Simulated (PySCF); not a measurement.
# B₃NH₆: NMR shifts and electronic excitations

Aim: predict the NMR shifts and electronic excitations of B₃NH₆ (`BN(B)B`).

Programs: PySCF 2.14.0, with density-fitted response routines of our own. Each step states its level of theory. These are calculated values for one molecule in the gas phase, unless marked as measured. Atoms are numbered from 0 throughout.

## Step 1: Starting geometry

10 atoms, charge 0, multiplicity 1; geometry from: GFN2-xTB, normal-mode sample at 1000 K. It lies 2.68 eV above the xTB minimum.

Bonds of the start (Å): B0–N1 1.39, N1–B2 1.56, N1–B3 1.47, B0–H4 1.34, B2–H6 1.16, B2–H7 1.22, B3–H8 1.22, B3–H9 1.22.

Some bonds of this displaced geometry are stretched far past the usual lengths or broken, so the values below are those of the distortion, not of the molecule at rest.

## Step 2: Shielding tensors: PBE0/pcSseg-1

What the job is given:

```
{"job": {"kind": "nmr", "xc": "PBE0", "basis": "pcSseg-1"}, "charge": 0, "multiplicity": 1}
B     -0.569146     1.248190     0.205224
N      0.027592     0.014759    -0.017207
B     -0.966402    -1.181223     0.006158
B      1.484760    -0.069846    -0.144097
H      0.090295     1.997649     1.091970
H     -1.800285     1.426203    -1.014221
H     -2.042624    -1.180655     0.446895
H     -0.353935    -2.079561    -0.547633
H      2.304840     0.832598    -0.178262
H      2.010242    -1.137056    -0.422340
```

With the program's defaults for keys left out, this is: GIAO PBE0/pcSseg-1 NMR shielding, non-relativistic, gas phase.

**Question.** This job is followed by: TDDFT wB97X-D/def2-SVPD, vertical, gas phase, core orbitals frozen in the response. Predict these results of the whole session: ¹H shifts against TMS (PBE0/pcSseg-1); ¹¹B shifts against BF3·OEt2 (PBE0/pcSseg-1); ¹⁵N shifts against NH3 (PBE0/pcSseg-1); lowest singlet (wB97X-D/def2-SVPD); brightest single state of those computed; lowest triplet.

The runs gave:

| quantity | value |
| --- | --- |
| ¹H shifts against TMS (PBE0/pcSseg-1) | 10.67, 9.22, 7.25, 7.15, 7.05, 6.58 ppm |
| ¹¹B shifts against BF3·OEt2 (PBE0/pcSseg-1) | 73.0, 65.9, 54.6 ppm |
| ¹⁵N shifts against NH3 (PBE0/pcSseg-1) | 269.2 ppm |
| lowest singlet (wB97X-D/def2-SVPD) | 4.35 eV (285 nm), f = 0.006 |
| brightest single state of those computed | state 2, 4.96 eV, f = 0.031 |
| lowest triplet | 3.96 eV |

**Reading.** Shifts at one fixed geometry are not the observed spectrum, which averages over the motion. At PBE0/pcSseg-1: The largest span, 332 ppm, is at N1, where the paramagnetic term is -328 ppm. The lowest singlet, at 4.35 eV, is HOMO→LUMO 0.57, HOMO→LUMO+1 0.39 and is weak; of the 5 states computed, the strongest absorption comes from state 2 at 4.96 eV. The lowest triplet lies 0.39 eV below the lowest singlet (triplets in Tamm-Dancoff, singlets in full TDDFT).

Wall-clock times with 10 atoms in the input: PBE0/pcSseg-1 NMR shielding, 4.8 s; TDDFT wB97X-D/def2-SVPD, 7.1 s. They ran on one thread (processor not recorded). Each time covers all that its run computed.
